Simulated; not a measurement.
# An N vacancy in wurtzite BN, 95 atoms, charge +3, part 2 of 3

unnamed code, PAW.

### 3 HSE06 single point

The input, in.yaml:

```yaml
crystal:
  lattice:
    - [7.622990, 0.000000, 0.000000]
    - [0.000000, 8.802271, 0.000000]
    - [0.000000, 0.000000, 8.406582]
  atoms:
    - { symbol: B, position: [0.999721, 0.166600, 0.001481] }
    - { symbol: B, position: [0.999761, 0.167748, 0.502399] }
    - { symbol: B, position: [0.332900, 0.165779, 0.000940] }
    - { symbol: B, position: [0.332478, 0.161525, 0.503063] }
    - { symbol: B, position: [0.165784, 0.416151, 0.000598] }
    - { symbol: B, position: [0.165649, 0.416032, 0.503319] }
    - { symbol: B, position: [0.999720, 0.667671, 0.000164] }
    - { symbol: B, position: [0.999635, 0.669759, 0.502971] }
    - { symbol: B, position: [0.666552, 0.165757, 0.000939] }
    - { symbol: B, position: [0.667089, 0.161504, 0.502960] }
    - { symbol: B, position: [0.499768, 0.414357, 0.992866] }
    - { symbol: B, position: [0.499807, 0.377680, 0.513037] }
    - { symbol: B, position: [0.331060, 0.667864, 0.992731] }
    - { symbol: B, position: [0.294779, 0.686480, 0.513130] }
    - { symbol: B, position: [0.165666, 0.917471, 0.000753] }
    - { symbol: B, position: [0.162507, 0.920395, 0.502975] }
    - { symbol: B, position: [0.833643, 0.416160, 0.000597] }
    - { symbol: B, position: [0.833702, 0.415898, 0.503335] }
    - { symbol: B, position: [0.668436, 0.667898, 0.992776] }
    - { symbol: B, position: [0.704149, 0.686159, 0.513088] }
    - { symbol: B, position: [0.499702, 0.917291, 0.000461] }
    - { symbol: B, position: [0.499619, 0.916438, 0.503212] }
    - { symbol: B, position: [0.833754, 0.917468, 0.000759] }
    - { symbol: B, position: [0.836898, 0.920319, 0.502983] }
    - { symbol: B, position: [0.166270, 0.083715, 0.250051] }
    - { symbol: B, position: [0.165311, 0.083837, 0.752466] }
    - { symbol: B, position: [0.999676, 0.332704, 0.250798] }
    - { symbol: B, position: [0.999660, 0.332190, 0.752064] }
    - { symbol: B, position: [0.499665, 0.083745, 0.250285] }
    - { symbol: B, position: [0.499656, 0.083896, 0.752442] }
    - { symbol: B, position: [0.332053, 0.333213, 0.248517] }
    - { symbol: B, position: [0.329492, 0.331503, 0.751975] }
    - { symbol: B, position: [0.165721, 0.582466, 0.248010] }
    - { symbol: B, position: [0.163890, 0.581037, 0.751974] }
    - { symbol: B, position: [0.999618, 0.833915, 0.249500] }
    - { symbol: B, position: [0.999608, 0.834094, 0.752659] }
    - { symbol: B, position: [0.833051, 0.083671, 0.250053] }
    - { symbol: B, position: [0.833931, 0.083816, 0.752460] }
    - { symbol: B, position: [0.667359, 0.333098, 0.248586] }
    - { symbol: B, position: [0.669818, 0.331475, 0.751953] }
    - { symbol: B, position: [0.499712, 0.583246, 0.202175] }
    - { symbol: B, position: [0.499650, 0.583057, 0.742312] }
    - { symbol: B, position: [0.333367, 0.834341, 0.248350] }
    - { symbol: B, position: [0.333132, 0.837144, 0.752047] }
    - { symbol: B, position: [0.833605, 0.582481, 0.247996] }
    - { symbol: B, position: [0.835328, 0.581039, 0.751953] }
    - { symbol: B, position: [0.665933, 0.834311, 0.248287] }
    - { symbol: B, position: [0.666144, 0.837137, 0.752059] }
    - { symbol: N, position: [0.999722, 0.166663, 0.188642] }
    - { symbol: N, position: [0.999700, 0.166928, 0.688579] }
    - { symbol: N, position: [0.333331, 0.167229, 0.188286] }
    - { symbol: N, position: [0.332539, 0.166028, 0.688403] }
    - { symbol: N, position: [0.166468, 0.416789, 0.188417] }
    - { symbol: N, position: [0.166083, 0.416359, 0.688293] }
    - { symbol: N, position: [0.999726, 0.666584, 0.187727] }
    - { symbol: N, position: [0.999653, 0.666487, 0.687973] }
    - { symbol: N, position: [0.666113, 0.167203, 0.188270] }
    - { symbol: N, position: [0.666889, 0.166004, 0.688412] }
    - { symbol: N, position: [0.499757, 0.417392, 0.186971] }
    - { symbol: N, position: [0.499780, 0.413937, 0.684534] }
    - { symbol: N, position: [0.333606, 0.666330, 0.187110] }
    - { symbol: N, position: [0.330611, 0.667948, 0.684248] }
    - { symbol: N, position: [0.166779, 0.916364, 0.188123] }
    - { symbol: N, position: [0.165827, 0.917387, 0.688300] }
    - { symbol: N, position: [0.833005, 0.416770, 0.188438] }
    - { symbol: N, position: [0.833373, 0.416343, 0.688272] }
    - { symbol: N, position: [0.665867, 0.666427, 0.186800] }
    - { symbol: N, position: [0.668753, 0.667855, 0.684393] }
    - { symbol: N, position: [0.499709, 0.916656, 0.188190] }
    - { symbol: N, position: [0.499665, 0.917108, 0.688295] }
    - { symbol: N, position: [0.832620, 0.916377, 0.188088] }
    - { symbol: N, position: [0.833522, 0.917380, 0.688312] }
    - { symbol: N, position: [0.166466, 0.083883, 0.438066] }
    - { symbol: N, position: [0.166187, 0.083435, 0.938545] }
    - { symbol: N, position: [0.999684, 0.334376, 0.438621] }
    - { symbol: N, position: [0.999665, 0.333458, 0.938387] }
    - { symbol: N, position: [0.499644, 0.081596, 0.438627] }
    - { symbol: N, position: [0.499641, 0.083169, 0.938349] }
    - { symbol: N, position: [0.334346, 0.336065, 0.436881] }
    - { symbol: N, position: [0.332602, 0.332996, 0.937198] }
    - { symbol: N, position: [0.168479, 0.583427, 0.436851] }
    - { symbol: N, position: [0.165952, 0.583240, 0.937048] }
    - { symbol: N, position: [0.999567, 0.834283, 0.438483] }
    - { symbol: N, position: [0.999644, 0.833506, 0.938193] }
    - { symbol: N, position: [0.832888, 0.083713, 0.438052] }
    - { symbol: N, position: [0.833115, 0.083429, 0.938547] }
    - { symbol: N, position: [0.665144, 0.335476, 0.436936] }
    - { symbol: N, position: [0.666743, 0.332977, 0.937200] }
    - { symbol: N, position: [0.499676, 0.583336, 0.930509] }
    - { symbol: N, position: [0.334903, 0.831067, 0.436853] }
    - { symbol: N, position: [0.332851, 0.833772, 0.937089] }
    - { symbol: N, position: [0.830441, 0.583350, 0.436863] }
    - { symbol: N, position: [0.833350, 0.583237, 0.937013] }
    - { symbol: N, position: [0.664224, 0.830933, 0.436846] }
    - { symbol: N, position: [0.666418, 0.833815, 0.937052] }
  symmetry: { detect: false }
kpoints:
  mp_grid: { grid: [1, 1, 1], shift: [0.25, 0.25, 0.25] }
hamiltonian:
  xc: hse06
total_charge: 3
scf:
  occupations: { method: fermi_dirac, width: 0.01 }
output:
  forces: true
  eigenvalues: true
  populations: true
  charged_corrections: { epsilon: 7 }
  eigenstates: { kpoints: [[0.25, 0.25, 0.25]], e_range: [-6.0, 6.0], localisation: true }
```

Started as:

```console
$ dft run in.yaml --threads 8 --pin off --max-ram 118750MiB --runs-dir r --events-out ev --progress --plain --backend cuda --devices 0,
```

Standard output:

```text
Pseudopotentials: kind: paw
Functional definition: HSE06
  parameter a = 0.25
  parameter omega = 0.11/bohr
  exchange = pbe_x - a*pbe_x_sr(omega) + a*exact_x_sr(omega)
  correlation = pbe_c
Crystal: 95 atoms, lattice volume = 564.078 Å³
Basis set: ecut = 420 eV, 11009 PW (Γ), exchange–correlation on 108×120×120 points (8 copies of the dense FFT grid, shifted against one another)
Bands: 283, of which v1, the nominal top of the filled ones, is band 188 counted from 1 (187 counted from 0)
Symmetry: 1 space group operations
k-points: 1
Non-local potential: B, projectors of the file, l = 0: 2, l = 1: 2, l = 2: 1
Non-local potential: N, projectors of the file, l = 0: 2, l = 1: 2, l = 2: 1
PAW form: soft (Blöchl's): semilocal exchange-correlation on the pseudo side does not see the compensation charge
PAW frozen core: B, regenerated for the run's functional, and the local potential with it (the file was generated under x = pbe(κ = 0.804, μ = 0.2195149727645171), c = pbe(β = 0.06672455060314922))
PAW frozen core: N, regenerated for the run's functional, and the local potential with it (the file was generated under x = pbe(κ = 0.804, μ = 0.2195149727645171), c = pbe(β = 0.06672455060314922))
PAW one-centre angular grid: B, 110 points (default); XC on 64 Gauss nodes
PAW one-centre angular grid: N, 110 points (default); XC on 64 Gauss nodes
Initial density: superposition of atomic densities (neutral atoms scaled as one to the charged cell's electrons: chi_scale 0, normalization atom), corrected by the library's trained network
Initial wavefunctions: pseudopotential atomic-orbital guess
Functional: x = pbe(κ = 0.804, μ = 0.2195149727645171), c = pbe(β = 0.06672455060314922), warm-up for x = pbe(κ = 0.804, μ = 0.2195149727645171) + 0.25 (exact − pbe) at short range (hse, ω = 0.20786987370883472 Å⁻¹), c = pbe(β = 0.06672455060314922); HSE06 as pw.x's `hse` composes it (authors' and Libxc's form: `xc: wpbeh`)
SCF iter   1: F=—  HF=-25675.091345 eV  |F-HF|=—  |Δ(HF+E_count)|=         —  Δρ=1.00e-2  dr2=1.69e0  ethr=1.77e-3  ⟨swp⟩=17.0  Hψ=1532  notcnv=0
preconditioner: auto → none  [insulator: Δε(μ)=2.740 eV  Ē_g=17.501 eV  σ=0.010 eV  W_gap=1.00  n_scr=154 (ndim 8)  ℏωp=30.3 eV  f_vac=0.000  D(μ)=0.00/eV (n_scr^D=0)]
iter 2 solved again at ethr=2.23e-5 eV; its pass at ethr=4.51e-4 eV (dr2=8.38e-2 eV) is discarded
SCF iter   2: F=—  HF=-25674.679460 eV  |F-HF|=—  |Δ(HF+E_count)|=   4.12e-1  Δρ=3.43e-3  dr2=8.44e-2  ethr=2.23e-5  ⟨swp⟩=5.0  Hψ=1428  notcnv=0  defer=21
[... 3 lines left out ...]
SCF 1 stopped early in 5 iterations: F = -25674.664705 eV  dr2 = 2.50e-5
Initial density: handed on by an earlier stage of this run
Initial wavefunctions: those handed on with the density
Functional: x = pbe(κ = 0.804, μ = 0.2195149727645171) + 0.25 (exact − pbe) at short range (hse, ω = 0.20786987370883472 Å⁻¹), c = pbe(β = 0.06672455060314922); HSE06 as pw.x's `hse` composes it (authors' and Libxc's form: `xc: wpbeh`)
[... 1 line left out ...]
Frozen-core exchange: fock
[... 8 lines left out ...]
SCF 2 stopped early in 7 iterations: F = -25683.028345 eV  dr2 = 9.55e-6
  Residual-converged pass: ⟨swp⟩=4.0  Hψ=688  notcnv=0  max |occ|·‖R‖ = 5.8e-6 eV (tolerance 6.7e-6 eV)  dr2=9.26e-6  dr2_onsite=1.92e-7  max |Δocc| = 0.0e0
hybrid outer 1: dexx = +1.108e-1 eV, tail = 7.82e-5 eV
[... 2 lines left out ...]
SCF iter   2: F=—  HF=-25683.026868 eV  |F-HF|=—  |Δ(HF+E_count)|=   2.72e-6  Δρ=1.26e-5  dr2=4.86e-7  ethr=2.45e-9  ⟨swp⟩=3.0  Hψ=588  notcnv=0
SCF iter   3: F=—  HF=-25683.026869 eV  |F-HF|=—  |Δ(HF+E_count)|=   7.71e-7  Δρ=6.72e-6  dr2=1.17e-7  ethr=1.01e-10  ⟨swp⟩=10.0  Hψ=903  notcnv=0  defer=1
SCF iter   4: F=-25683.026869 eV  HF=-25683.026869 eV  |F-HF|=3.14e-9  |Δ(HF+E_count)|=   1.20e-8  Δρ=1.82e-6  dr2=8.80e-9  ethr=2.82e-11  ⟨swp⟩=5.0  Hψ=601  notcnv=0
SCF 3 converged in 4 iterations: F = -25683.026869 eV  dr2 = 8.80e-9
  Residual-converged pass: ⟨swp⟩=3.0  Hψ=474  notcnv=0  max |occ|·‖R‖ = 2.9e-6 eV (tolerance 3.1e-6 eV)  dr2=9.02e-9  dr2_onsite=3.38e-10  max |Δocc| = 0.0e0
[... 61 lines left out ...]
  atom  33  B     -0.00371545    -0.03148543    -0.04167381
  atom  34  B     -0.01851800    -0.00716175    -0.00100843
  atom  35  B      0.00369460     0.01492946    -0.04346838
  atom  36  B      0.00217187     0.01951910    -0.01107924
  atom  37  B      0.00947164     0.00799276    -0.01546292
  atom  38  B      0.01087089     0.00654820    -0.01906405
  atom  39  B      0.02072274    -0.00744332    -0.03657931
  atom  40  B      0.01698417    -0.02856634     0.00349434
  atom  41  B     -0.00211854    -0.00503239    -0.16845170
  atom  42  B      0.00248340     0.00325969     0.01175964
  atom  43  B      0.01028143     0.02460424    -0.04346073
  atom  44  B     -0.01082865     0.02247581     0.00147493
  atom  45  B      0.00259192    -0.03239057    -0.04558934
  atom  46  B      0.02248993    -0.01068177     0.00418122
  atom  47  B     -0.01127212     0.02590886    -0.04174001
  atom  48  B      0.01020956     0.02034358    -0.00018969
  atom  49  N     -0.00203137     0.00588781     0.02098127
  atom  50  N     -0.00067694     0.00646609     0.02727227
  atom  51  N      0.00846230     0.01451692     0.02807163
  atom  52  N      0.00879595     0.01616771     0.01535178
  atom  53  N      0.00891657     0.01492427     0.02081597
  atom  54  N      0.01124861     0.01647675    -0.00164553
  atom  55  N     -0.00405000    -0.00500541     0.04386798
  atom  56  N     -0.00107102    -0.00141622     0.00341933
  atom  57  N     -0.01014639     0.01259294     0.03001903
  atom  58  N     -0.01095433     0.01197600     0.01319518
  atom  59  N      0.00223206     0.13194653    -0.01115914
  atom  60  N     -0.00200577     0.02973134    -0.07291801
  atom  61  N      0.11563700    -0.06574640    -0.02227073
  atom  62  N      0.01705500    -0.01764123    -0.06074777
  atom  63  N      0.00564252    -0.01269893     0.02679222
  atom  64  N      0.00775154    -0.00904147     0.01835490
  atom  65  N     -0.01648344     0.01786958     0.02154799
  atom  66  N     -0.01836504     0.01749944     0.00186526
  atom  67  N     -0.11581033    -0.07156396    -0.00952817
  atom  68  N     -0.01739223    -0.01073166    -0.07607814
  atom  69  N     -0.00239007    -0.01953653     0.02629641
  atom  70  N      0.00118864    -0.01739160    -0.00240578
  atom  71  N     -0.00845627    -0.01599979     0.02910871
  atom  72  N     -0.01095488    -0.01589664     0.01478970
  atom  73  N      0.01298463    -0.02140881     0.06516516
  atom  74  N      0.00454746    -0.00367255     0.01793590
  atom  75  N      0.00059490     0.02912834     0.03597867
  atom  76  N      0.00072150     0.00684815     0.02198346
  atom  77  N      0.00114717    -0.00599517     0.04994385
  atom  78  N      0.00155527    -0.00287440     0.01513510
  atom  79  N      0.10472320     0.00143454     0.10118169
  atom  80  N      0.02022802     0.00802484    -0.00558427
  atom  81  N      0.04113528     0.12607674     0.12770295
  atom  82  N      0.01655594     0.01313816    -0.00382821
  atom  83  N      0.00487383    -0.02845081     0.06531402
  atom  84  N      0.00091240    -0.00701311     0.01385015
  atom  85  N     -0.00638942    -0.00686801     0.06186526
  atom  86  N     -0.00105817    -0.00408178     0.01776698
  atom  87  N     -0.10033772     0.02050496     0.09902471
  atom  88  N     -0.01722077     0.00888961    -0.00585447
  atom  89  N     -0.00265737    -0.00320205     0.04344262
  atom  90  N     -0.05523606    -0.09742087     0.11651602
  atom  91  N     -0.00035361    -0.02271321     0.00089691
  atom  92  N     -0.03546370     0.11559592     0.12828557
  atom  93  N     -0.01082001     0.01319237    -0.00324762
  atom  94  N      0.05287593    -0.09934470     0.11419034
  atom  95  N      0.00594917    -0.02360508     0.00198548
  max |Σ_I F_I| component: 2.44e-4 eV/Å
--- Charged-cell corrections in eV (Makov–Payne, q = +3.000 e, ε = 7.000) ---
  F (periodic)     = -25683.026869  (uncorrected; the corrections below are reported, never added to it)
  E_corr1          = +3.161332  (monopole, q²α_M/2εL)
  F Makov-Payne    = -25679.865537  (F + E_corr1; no measured alignment; for a localised charge, not one spread in a band: unchecked)
--- Band table (eV) ---
[... 1 line left out ...]
--- Löwdin populations: 95 sites ---
  site symbol       q [e]
     0      B      2.6298
     1      B      2.6266
[... 9 atoms left out ...]
    11      B      2.5081
[... 1 atom left out ...]
    13      B      2.4998
[... 5 atoms left out ...]
    19      B      2.5023
[... 20 atoms left out ...]
    40      B      2.4992
[... 26 atoms left out ...]
    67      N      5.2995
[... 12 atoms left out ...]
    80      N      5.2886
[... 5 atoms left out ...]
    86      N      5.2941
[... 4 atoms left out ...]
    91      N      5.2889
[... 1 atom left out ...]
    93      N      5.2926
[... 1 atom left out ...]
  spilling = 0.003996 (of n_electrons = 376.000000)
```

It took 15 s on 1 × NVIDIA GB300 Max-Q with 8 threads of Arm Neoverse-V2, shared host; peak host memory 2.9 GiB.

Top filled level 9.981 eV, lowest empty level 13.199 eV: 3.22 eV apart at the single k point (¼, ¼, ¼).

Frontier states and how far they spread:

```csv
level (eV),spin,filling,atoms sharing it,main element,its share,largest atom
-0.32,both,2.00,57.8,N,0.77,–
0.00,both,2.00,57.1,N,0.78,–
3.22,both,0.00,11.5,B,0.72,B20 (0.16)
```

The largest force by HSE06 is 0.21 eV/Å, on B20: the geometry is not this level's minimum.

### 4 Elastic band between the two sites

The input, in.yaml:

```yaml
crystal:
  lattice:
    - [7.622990, 0.000000, 0.000000]
    - [0.000000, 8.802271, 0.000000]
    - [0.000000, 0.000000, 8.406582]
  atoms:
    - { symbol: B, position: [0.999721, 0.166600, 0.001481] }
    - { symbol: B, position: [0.999761, 0.167748, 0.502399] }
    - { symbol: B, position: [0.332900, 0.165779, 0.000940] }
    - { symbol: B, position: [0.332478, 0.161525, 0.503063] }
    # ... 7 atom lines left out here ...
    - { symbol: B, position: [0.499807, 0.377680, 0.513037] }
    # ... 1 atom line left out here ...
    - { symbol: B, position: [0.294779, 0.686480, 0.513130] }
    # ... 5 atom lines left out here ...
    - { symbol: B, position: [0.704149, 0.686159, 0.513088] }
    # ... 20 atom lines left out here ...
    - { symbol: B, position: [0.499712, 0.583246, 0.202175] }
    # ... 26 atom lines left out here ...
    - { symbol: N, position: [0.668753, 0.667855, 0.684393] }
    # ... 12 atom lines left out here ...
    - { symbol: N, position: [0.168479, 0.583427, 0.436851] }
    # ... 5 atom lines left out here ...
    - { symbol: N, position: [0.665144, 0.335476, 0.436936] }
    # ... 4 atom lines left out here ...
    - { symbol: N, position: [0.830441, 0.583350, 0.436863] }
    # ... 1 atom line left out here ...
    - { symbol: N, position: [0.664224, 0.830933, 0.436846] }
    # ... 1 atom line left out here ...
  symmetry: { detect: false }
kpoints:
  mp_grid: { grid: [1, 1, 1], shift: [0.25, 0.25, 0.25] }
hamiltonian:
  xc: pbesol
total_charge: 3
scf:
  occupations: { method: fermi_dirac, width: 0.01 }
neb:
  images: 5
  f_tol: 0.06
  max_iterations: 90
  relax_end_points: true
  final_atoms:
    - { symbol: B, position: [0.999721, 0.166600, 0.001481] }
    - { symbol: B, position: [0.999761, 0.167748, 0.502399] }
    - { symbol: B, position: [0.332900, 0.165779, 0.000940] }
    - { symbol: B, position: [0.332478, 0.161525, 0.503063] }
    # ... 7 atom lines left out here ...
    - { symbol: B, position: [0.499807, 0.377680, 0.513037] }
    # ... 1 atom line left out here ...
    - { symbol: B, position: [0.294779, 0.686480, 0.513130] }
    # ... 5 atom lines left out here ...
    - { symbol: B, position: [0.704149, 0.686159, 0.513088] }
    # ... 20 atom lines left out here ...
    - { symbol: B, position: [0.499712, 0.583246, 0.202175] }
    # ... 26 atom lines left out here ...
    - { symbol: N, position: [0.668753, 0.667855, 0.684393] }
    # ... 12 atom lines left out here ...
    - { symbol: N, position: [0.168479, 0.583427, 0.436851] }
    # ... 5 atom lines left out here ...
    - { symbol: N, position: [0.665144, 0.335476, 0.436936] }
    # ... 4 atom lines left out here ...
    - { symbol: N, position: [0.830441, 0.583350, 0.436863] }
    # ... 1 atom line left out here ...
    - { symbol: N, position: [0.500000, 0.583330, 0.437620] }
    # ... 1 atom line left out here ...
```

Started as:

```console
$ dft run in.yaml --threads 8 --pin off --max-ram 118750MiB --runs-dir r --events-out ev --progress --plain --backend cuda --devices 0,
```

Only the run's report was kept, not its log:

```csv
item,value
plane waves,11009
k points,1
bands,283
electrons,376
SCF iterations of the last step,6
free energy (eV),-25270.2956
E at zero smearing (eV),-25270.2956
Fermi energy (eV),12.299
largest force (eV/Å),0.020 on atom 20
```

Wall time 38 s (1 × NVIDIA GB300 Max-Q with 8 threads of Arm Neoverse-V2, shared host); peak host memory 2.2 GiB.

The converged band, image by image:

```csv
image,path (Å),energy (eV),N94: x,y,z (Å)
0,0.00,0.000,5.063,7.314,3.672
1,0.52,0.943,4.769,7.044,3.606
2,1.04,2.891,4.460,6.724,3.596
3,1.55,4.352,4.180,6.385,3.665
4,2.08,2.871,4.029,5.968,3.597
5,2.60,0.941,3.910,5.542,3.607
6,3.12,0.000,3.819,5.160,3.673
```

At the highest image the nearest atoms to N94 are B20 at 1.40 Å, B14 at 1.76 Å, B22 at 1.76 Å, N90 at 2.13 Å, B47 at 2.18 Å.

The barrier read from these images is 4.35 eV, at the single k point (¼, ¼, ¼) in a cell of 95 atoms.

[end of part 2 of 3]
